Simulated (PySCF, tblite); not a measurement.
# C4H17BN2Si: geometry, infrared bands and NMR shifts

What infrared bands and NMR shifts should C4H17BN2Si (`CCC[B@H-](NC)[NH2+][SiH3]`) show?

The runs use tblite 0.8.0 and PySCF 2.14.0, with density-fitted response routines of our own; the level of theory stands in each step. All values are computed, except where a source is named. Atoms are numbered from 0 throughout.

### 1 Starting geometry

25 atoms, charge 0, multiplicity 1; geometry from: force field or distance geometry start.

Bonds of the start (Å): C0–C1 1.52, C1–C2 1.55, C2–B3 1.62, B3–N4 1.57, N4–C5 1.47, B3–N6 1.54, N6–Si7 1.80, C0–H8 1.11, C0–H9 1.11, C0–H10 1.11, C1–H11 1.10, C1–H12 1.10, C2–H13 1.11, C2–H14 1.12, B3–H15 1.18, N4–H16 1.04, C5–H17 1.11, C5–H18 1.12, C5–H19 1.11, N6–H20 1.05, N6–H21 1.04, Si7–H22 1.47, Si7–H23 1.47, Si7–H24 1.47.

### 2 Optimising the geometry with GFN2-xTB

What the job is given:

```
{"job": {"kind": "relax", "xc": "GFN2-xTB", "basis": "xTB"}, "charge": 0, "multiplicity": 1}
C     -3.404700    -0.021800    -0.578100
C     -1.936300     0.182000    -0.893600
C     -1.052800    -0.227100     0.318300
B      0.523500    -0.002000     0.010600
N      1.374100    -0.959500     0.917400
C      1.581100    -2.259000     0.269600
N      0.921000     1.460900     0.305500
Si     2.577700     1.818100    -0.299400
H     -4.013100     0.272900    -1.459400
H     -3.625700    -1.086200    -0.340200
H     -3.718400     0.609300     0.284700
H     -1.764600     1.242000    -1.139200
H     -1.670700    -0.442800    -1.756800
H     -1.247000    -1.292400     0.552100
H     -1.352200     0.388300     1.205600
H      0.722400    -0.243400    -1.126200
H      0.886900    -1.109900     1.825000
H      0.617700    -2.767000     0.052400
H      2.170200    -2.907100     0.961000
H      2.176500    -2.137900    -0.659300
H      0.894900     1.642100     1.343300
H      0.254400     2.113400    -0.161200
H      2.909200     3.225400    -0.008700
H      3.543200     0.934700     0.363900
H      2.621800     1.591200    -1.752700
```

Started as:

```sh
$ OMP_NUM_THREADS=1 python probes_run.py task.json out
```

The driver reads the jobs from task.json and runs them one after another.

Output:

```text
step      E/eV     max force
  0    -708.75262    2.301
  1    -708.97195    1.090
  2    -709.06862    0.588
  3    -709.09421    0.301
  4    -709.10721    0.255
  5    -709.11873    0.211
  6    -709.12934    0.185
  7    -709.13649    0.159
  8    -709.14136    0.149
  9    -709.14658    0.181
 10    -709.15337    0.241
 11    -709.16035    0.226
 12    -709.16568    0.155
 13    -709.16955    0.165
 14    -709.17378    0.215
 15    -709.17977    0.241
 16    -709.18636    0.192
 17    -709.19127    0.147
 18    -709.19444    0.137
 19    -709.19704    0.128
 20    -709.19960    0.134
 21    -709.20192    0.105
 22    -709.20375    0.099
 23    -709.20549    0.086
 24    -709.20768    0.109
 25    -709.21014    0.099
 26    -709.21211    0.095
 27    -709.21344    0.081
 28    -709.21465    0.070
 29    -709.21625    0.098
 30    -709.21835    0.102
 31    -709.22061    0.102
 32    -709.22276    0.117
 33    -709.22504    0.120
 34    -709.22776    0.121
 35    -709.23065    0.114
 36    -709.23310    0.100
 37    -709.23510    0.121
 38    -709.23711    0.100
 39    -709.23953    0.101
 40    -709.24243    0.121
 41    -709.24563    0.141
 42    -709.24908    0.174
 43    -709.25250    0.146
 44    -709.25433    0.151
 45    -709.25815    0.143
 46    -709.26074    0.150
 47    -709.26364    0.110
 48    -709.26612    0.107
 49    -709.26898    0.091
 50    -709.27108    0.089
 51    -709.27247    0.129
 52    -709.27387    0.097
 53    -709.27508    0.074
 54    -709.27657    0.070
 55    -709.27729    0.078
 56    -709.27895    0.092
 57    -709.28054    0.085
 58    -709.28256    0.098
 59    -709.28473    0.110
 60    -709.28643    0.193
 61    -709.28878    0.217
 62    -709.29288    0.169
 63    -709.30099    0.209
 64    -709.30301    0.530
 65    -709.31609    0.234
 66    -709.32638    0.271
 67    -709.32832    0.675
 68    -709.34187    0.318
 69    -709.35026    0.194
 70    -709.36266    0.229
 71    -709.37686    0.386
 72    -709.39770    0.258
 73    -709.41099    0.255
 74    -709.43234    0.279
 75    -709.45807    0.374
 76    -709.47567    0.315
 77    -709.49016    0.310
 78    -709.50226    0.345
 79    -709.51803    0.426
 80    -709.53453    0.392
 81    -709.55101    0.474
 82    -709.56162    0.251
 83    -709.57325    0.316
 84    -709.58747    0.336
 85    -709.59660    0.178
 86    -709.60405    0.180
 87    -709.60893    0.188
 88    -709.61529    0.169
 89    -709.62073    0.157
 90    -709.62538    0.144
 91    -709.62862    0.162
 92    -709.63138    0.111
 93    -709.63385    0.098
 94    -709.63612    0.158
 95    -709.63812    0.123
 96    -709.63976    0.107
 97    -709.64128    0.109
 98    -709.64291    0.108
 99    -709.64489    0.127
100    -709.64727    0.120
101    -709.64980    0.103
102    -709.65260    0.101
103    -709.65596    0.115
104    -709.65967    0.128
105    -709.66307    0.132
106    -709.66554    0.131
107    -709.66728    0.120
108    -709.66862    0.123
109    -709.67004    0.096
110    -709.67202    0.134
111    -709.67337    0.100
112    -709.67469    0.091
113    -709.67568    0.068
114    -709.67640    0.049
115    -709.67709    0.044
116    -709.67742    0.047
117    -709.67769    0.062
118    -709.67794    0.044
119    -709.67834    0.038
120    -709.67858    0.033
121    -709.67891    0.032
122    -709.67926    0.034
123    -709.67974    0.050
124    -709.68028    0.050
125    -709.68083    0.045
126    -709.68142    0.045
127    -709.68210    0.050
128    -709.68278    0.059
129    -709.68330    0.044
130    -709.68364    0.046
131    -709.68395    0.039
132    -709.68437    0.044
133    -709.68491    0.051
134    -709.68542    0.043
135    -709.68583    0.040
136    -709.68616    0.037
137    -709.68652    0.047
138    -709.68687    0.039
139    -709.68716    0.046
140    -709.68743    0.044
141    -709.68774    0.034
142    -709.68805    0.031
143    -709.68832    0.036
144    -709.68853    0.032
145    -709.68870    0.026
146    -709.68887    0.027
147    -709.68910    0.033
148    -709.68941    0.048
149    -709.68978    0.067
150    -709.69015    0.071
151    -709.69050    0.060
152    -709.69088    0.063
153    -709.69136    0.058
154    -709.69197    0.077
155    -709.69269    0.076
156    -709.69346    0.065
157    -709.69435    0.072
158    -709.69535    0.080
159    -709.69645    0.071
160    -709.69718    0.064
161    -709.69770    0.060
162    -709.69802    0.060
163    -709.69832    0.067
164    -709.69856    0.058
165    -709.69880    0.042
166    -709.69904    0.034
167    -709.69929    0.033
168    -709.69952    0.039
169    -709.69970    0.033
170    -709.69984    0.027
171    -709.69996    0.026
172    -709.70008    0.030
173    -709.70021    0.036
174    -709.70036    0.030
175    -709.70049    0.026
176    -709.70062    0.027
177    -709.70075    0.027
178    -709.70094    0.027
179    -709.70120    0.037
180    -709.70157    0.050
181    -709.70197    0.058
182    -709.70230    0.044
183    -709.70253    0.030
184    -709.70269    0.021
185    -709.70281    0.030
186    -709.70291    0.022
187    -709.70300    0.023
188    -709.70307    0.016
189    -709.70313    0.018
190    -709.70319    0.016
191    -709.70324    0.018
192    -709.70329    0.017
193    -709.70333    0.015
194    -709.70338    0.016
195    -709.70345    0.018
196    -709.70354    0.023
197    -709.70366    0.026
198    -709.70377    0.025
199    -709.70388    0.021
200    -709.70399    0.019
201    -709.70410    0.024
202    -709.70423    0.029
203    -709.70435    0.028
204    -709.70446    0.023
205    -709.70456    0.018
206    -709.70468    0.020
207    -709.70482    0.030
208    -709.70499    0.037
209    -709.70517    0.032
210    -709.70531    0.026
211    -709.70542    0.022
212    -709.70553    0.030
213    -709.70563    0.021
214    -709.70573    0.021
215    -709.70582    0.021
216    -709.70589    0.017
217    -709.70597    0.018
218    -709.70603    0.022
219    -709.70608    0.020
220    -709.70612    0.018
221    -709.70616    0.015
222    -709.70622    0.013
223    -709.70627    0.014
224    -709.70633    0.015
225    -709.70641    0.018
226    -709.70651    0.023
227    -709.70663    0.020
228    -709.70676    0.024
229    -709.70689    0.024
230    -709.70701    0.022
231    -709.70712    0.034
232    -709.70725    0.023
233    -709.70747    0.023
234    -709.70767    0.025
235    -709.70787    0.034
236    -709.70797    0.022
237    -709.70803    0.032
238    -709.70811    0.015
239    -709.70816    0.010
240    -709.70821    0.013
241    -709.70824    0.012
242    -709.70826    0.010
```

Step by step: (not every step is listed)

```csv
step,energy from step 0 (eV),largest force (eV/Å)
0,0.0000,2.3006
1,-0.2193,1.0904
2,-0.3160,0.5878
3,-0.3416,0.3011
4,-0.3546,0.2550
5,-0.3661,0.2110
6,-0.3767,0.1851
7,-0.3839,0.1587
8,-0.3887,0.1491
30,-0.4657,0.1020
52,-0.5213,0.0967
74,-0.6797,0.2790
96,-0.8871,0.1066
118,-0.9253,0.0439
140,-0.9348,0.0443
162,-0.9454,0.0596
184,-0.9501,0.0212
206,-0.9521,0.0203
228,-0.9541,0.0243
237,-0.9554,0.0319
238,-0.9555,0.0149
239,-0.9555,0.0099
240,-0.9556,0.0134
241,-0.9556,0.0124
242,-0.9556,0.0095
```

Close pairs (by a distance rule), those that changed most:

```csv
bond,before (Å),after (Å),change (Å)
B3–N6,1.544,3.328,+1.784
B3–N4,1.569,1.380,-0.189
N6–Si7,1.799,1.718,-0.081
N6–H20,1.054,1.007,-0.046
N6–H21,1.043,1.009,-0.034
N4–H16,1.041,1.011,-0.030
C2–B3,1.622,1.592,-0.030
C2–H14,1.121,1.094,-0.026
```

The next job starts from the end point, and lists it.

### 3 Vibrational analysis with GFN2-xTB

What the job is given:

```
{"job": {"kind": "ir", "xc": "GFN2-xTB", "basis": "xTB"}, "charge": 0, "multiplicity": 1}
C     -3.602641     0.590795    -0.370215
C     -2.192549     0.213294    -0.811107
C     -1.562110    -0.841569     0.105231
B     -0.119562    -1.327710    -0.361575
N      0.870638    -1.550756     0.573485
C      2.223524    -2.002723     0.339368
N      1.156001     1.737391    -0.126240
Si     2.826620     2.119664    -0.000584
H     -4.023674     1.348443    -1.028093
H     -4.254351    -0.280738    -0.390633
H     -3.593954     0.986493     0.643777
H     -1.567462     1.109193    -0.819672
H     -2.226258    -0.172879    -1.831780
H     -2.231846    -1.707850     0.121808
H     -1.550571    -0.452116     1.127906
H      0.121516    -1.527323    -1.493455
H      0.694257    -1.386352     1.555425
H      2.439314    -2.903042     0.921077
H      2.945843    -1.229408     0.616707
H      2.347101    -2.231135    -0.716532
H      0.549704     1.949334     0.649825
H      0.886700     0.850422    -0.524463
H      2.877464     3.526576     0.391491
H      3.592537     1.337959     0.989803
H      3.382826     1.868181    -1.326993
```

Output:

```text
mode    cm-1     km/mol
  1     -24.5      2.42
  2      17.9      2.31
  3      33.5      1.04
  4      41.9      2.15
  5      54.6      0.36
  6      72.6      1.24
  7      85.0      0.65
  8      94.9      0.71
  9     129.6      0.40
 10     165.5      0.06
 11     226.0      1.86
 12     234.6      0.08
 13     247.7      8.84
 14     302.4      0.75
 15     333.7      1.18
 16     473.3      2.65
 17     545.4     37.51
 18     571.5     55.23
 19     582.8    226.86
 20     627.5     78.67
 21     748.2    168.49
 22     759.0    148.81
 23     805.4      4.77
 24     812.4    133.12
 25     819.8    144.08
 26     848.3    248.53
 27     855.7     29.27
 28     914.8    193.84
 29     920.2      2.84
 30     964.5      8.28
 31     987.7     10.71
 32    1035.1     14.56
 33    1068.6      9.12
 34    1091.1      2.58
 35    1111.8      1.05
 36    1123.3      8.16
 37    1136.4     76.00
 38    1230.1      2.75
 39    1258.9      2.78
 40    1283.7      5.38
 41    1314.3     14.96
 42    1358.9     14.29
 43    1413.2     10.03
 44    1415.4      0.24
 45    1473.3     76.97
 46    1480.9      5.03
 47    1493.9      4.24
 48    1500.2      1.95
 49    1507.1     74.46
 50    1507.8     52.06
 51    1509.4      2.95
 52    1532.1     61.68
 53    2138.2    414.02
 54    2273.2    296.17
 55    2284.1    311.94
 56    2599.7    152.40
 57    2932.8     48.14
 58    2943.8     45.00
 59    2954.6     43.36
 60    2964.5     58.69
 61    2970.1     64.25
 62    2984.9     39.04
 63    3021.9     73.07
 64    3024.0     67.39
 65    3030.5     38.32
 66    3042.0     20.66
 67    3416.9      5.68
 68    3458.6     16.67
 69    3497.3      2.17
```

The strongest bands and the atoms that carry them (share of the mass-weighted mode):

```csv
cm⁻¹,km/mol,atoms
583,226.9,"H23 28 %, N6 18 %, H21 16 %, H24 13 %"
748,168.5,"H16 20 %, H13 15 %, H14 11 %"
848,248.5,"H23 28 %, H20 22 %, H21 21 %"
915,193.8,"N6 49 %, Si7 37 %"
2138,414.0,H23 95 %
2273,296.2,H22 96 %
2284,311.9,H24 96 %
2600,152.4,H15 92 %
```

The optimised geometry no longer has the bonds of the starting formula, so what follows describes that rearranged structure.

### 4 Nuclear shieldings: PBE0/pcSseg-1

The job, as its differences from that of step 3:

```diff
@@ -1,2 +1,2 @@
-{"job": {"kind": "ir", "xc": "GFN2-xTB", "basis": "xTB"}, "charge": 0, "multiplicity": 1}
+{"job": {"kind": "nmr", "xc": "PBE0", "basis": "pcSseg-1"}, "charge": 0, "multiplicity": 1}
 C     -3.602641     0.590795    -0.370215
```

With the program's defaults for keys left out, this is: GIAO PBE0/pcSseg-1 NMR shielding, non-relativistic, gas phase.

Output:

```text
coarse grid: 19720 points
cycle   1  E = -585.8856904417  dE =  3.476e-01  |g| = 5.945e-01  |ddm| = 4.095e+00
cycle   2  E = -585.8510336363  dE =  3.466e-02  |g| = 7.215e-01  |ddm| = 1.197e+00
cycle   3  E = -585.9723646242  dE = -1.213e-01  |g| = 7.889e-02  |ddm| = 7.106e-01
cycle   4  E = -585.9736148802  dE = -1.250e-03  |g| = 2.850e-02  |ddm| = 8.806e-02
cycle   5  E = -585.9737968426  dE = -1.820e-04  |g| = 6.406e-03  |ddm| = 2.756e-02
cycle   6  E = -585.9738058240  dE = -8.981e-06  |g| = 1.765e-03  |ddm| = 6.854e-03
final grid: 181280 points
cycle   7  E = -586.0149317108  dE = -5.346e-05  |g| = 1.091e-02  |ddm| = 3.360e-02
cycle   8  E = -586.0149181727  dE =  1.354e-05  |g| = 1.348e-02  |ddm| = 1.956e-02
cycle   9  E = -586.0149606435  dE = -4.247e-05  |g| = 1.074e-03  |ddm| = 1.054e-02
cycle  10  E = -586.0149608931  dE = -2.496e-07  |g| = 2.892e-04  |ddm| = 9.861e-04
cycle  11  E = -586.0149609098  dE = -1.671e-08  |g| = 8.297e-05  |ddm| = 2.627e-04
cycle  12  E = -586.0149609114  dE = -1.554e-09  |g| = 2.849e-05  |ddm| = 8.452e-05
cycle  13  E = -586.0149609115  dE = -1.655e-10  |g| = 7.331e-06  |ddm| = 2.484e-05
converged SCF energy = -586.0149609115

GIAO shielding tensors (ppm)
atom      isotropic    diamagn.    paramagn.     s11        s22        s33       span
  0 C      166.109     245.484     -79.374    152.546    158.471    187.311     34.766
  1 C      162.940     249.169     -86.229    154.965    163.934    169.921     14.956
  2 C      157.377     255.586     -98.209    143.659    153.242    175.231     31.571
  3 B       58.890     199.388    -140.498     19.023     50.083    107.563     88.540
  4 N      133.330     325.987    -192.657     25.462    171.200    203.328    177.866
  5 C      148.240     243.807     -95.567    128.335    130.644    185.741     57.406
  6 N      254.424     326.512     -72.088    218.520    246.656    298.095     79.575
  7 Si     406.796     880.339    -473.543    360.417    385.536    474.436    114.019
  8 H       30.408      27.704       2.703     25.802     27.641     37.780     11.978
  9 H       30.817      28.529       2.288     27.004     28.680     36.766      9.761
 10 H       30.906      30.125       0.781     26.871     29.509     36.337      9.466
 11 H       30.498      35.204      -4.706     24.557     30.423     36.515     11.958
 12 H       30.205      32.920      -2.715     25.377     29.572     35.666     10.289
 13 H       30.928      33.865      -2.937     26.769     30.433     35.581      8.812
 14 H       31.353      37.530      -6.177     28.456     31.322     34.281      5.824
 15 H       26.711      34.772      -8.061     23.622     27.558     28.952      5.329
 16 H       27.556      37.075      -9.520     22.281     28.970     31.417      9.137
 17 H       28.606      26.902       1.704     23.880     26.608     35.331     11.451
 18 H       28.367      30.224      -1.857     23.192     27.987     33.924     10.731
 19 H       28.540      29.660      -1.120     25.809     27.161     32.649      6.840
 20 H       32.013      36.929      -4.916     24.437     30.416     41.187     16.750
 21 H       32.026      39.411      -7.386     23.444     27.826     44.807     21.363
 22 H       27.067      28.630      -1.563     23.268     25.374     32.559      9.291
 23 H       26.808      29.767      -2.959     22.709     26.072     31.644      8.935
 24 H       27.073      29.556      -2.483     24.042     25.340     31.838      7.796
```

Wall time 38 s (1 thread of Arm Neoverse V2, shared host); peak memory 1.1 GiB.

The references, computed at this level on geometries of the same kind, shield at (ppm): ¹H TMS 31.72, ¹³C TMS 186.9, ²⁹Si TMS 349.2, ¹⁵N NH3 267.7, ¹¹B BF3·OEt2 100.1. Their shielding less the atom's gives the shift. The references are single molecules in the gas phase, so shifts against H2O, NH3, PH3, H3PO4 or CFCl3 are not on the usual liquid scales and can be off by tens of ppm. Each atom is listed at this fixed geometry, with no averaging over motion; a spectrum would average atoms that exchange fast.

```csv
atoms,σ (ppm),δ (ppm)
C5,148.2,38.7
C2,157.4,29.5
C1,162.9,24.0
C0,166.1,20.8
H15,26.71,5.01
H23,26.81,4.91
H22,27.07,4.65
H24,27.07,4.64
H16,27.56,4.16
H18,28.37,3.35
H19,28.54,3.18
H17,28.61,3.11
H12,30.20,1.51
H8,30.41,1.31
H11,30.50,1.22
H9,30.82,0.90
H10,30.91,0.81
H13,30.93,0.79
H14,31.35,0.36
H20,32.01,-0.30
H21,32.03,-0.31
B3,58.9,41.2
N4,133.3,134.4
N6,254.4,13.3
Si7,406.8,-57.6
```

The run also stored atomic charges by several schemes (e):

```csv
atoms,Mulliken,IAO,Hirshfeld,ESP fit
C0,-0.26,-0.41,-0.12,-0.36
C1,-0.30,-0.23,-0.07,0.51
C2,-0.45,-0.40,-0.14,-0.55
B3,0.26,0.09,0.12,0.18
N4,-0.51,-0.35,-0.15,-0.33
C5,-0.10,-0.30,-0.06,-0.18
N6,-0.65,-0.83,-0.32,-0.93
Si7,0.58,0.76,0.35,0.51
```

Mayer bond orders: C0–C1 1.07, C1–C2 1.04, C2–B3 0.96, B3–N4 1.35, N4–C5 0.97, B3–N6 0.03, N6–Si7 1.05.

### 5 What came out

| quantity | value |
| --- | --- |
| strongest single infrared mode (GFN2-xTB) | 2138 cm⁻¹, 414 km/mol |
| zero-point energy (GFN2-xTB) | 131.0 kcal/mol |
| ¹³C shifts against TMS (PBE0/pcSseg-1) | 38.7, 29.5, 24.0, 20.8 ppm |
| ¹H shifts against TMS (PBE0/pcSseg-1) | 5.01, 4.91, 4.65, 4.64, 4.16, 3.35, 3.18, 3.11, 1.51, 1.31, 1.22, 0.90, 0.81, 0.79 ppm and more |
| ¹¹B shifts against BF3·OEt2 (PBE0/pcSseg-1) | 41.2 ppm |
| ¹⁵N shifts against NH3 (PBE0/pcSseg-1) | 134.4, 13.3 ppm |
| ²⁹Si shifts against TMS (PBE0/pcSseg-1) | -57.6 ppm |

**Reading.** The optimisation took 242 steps and gained 0.956 eV; among the close pairs (by a distance rule), B3–N6 changed most, from 1.544 to 3.328 Å. The lowest mode is imaginary (24i cm⁻¹), so the xTB geometry is not a minimum. The strongest single mode, at 2138 cm⁻¹, moves mainly H23. GFN2-xTB is a fitted tight-binding method: band positions and strengths are rough. Its intensities can rank the bands wrongly. The structure rearranged or came apart on optimisation; the results belong to the end geometry, not to the formula as drawn. Shifts at one fixed geometry are not the observed spectrum, which averages over the motion. At PBE0/pcSseg-1: The largest span, 178 ppm, is at N4, where the paramagnetic term is -193 ppm.
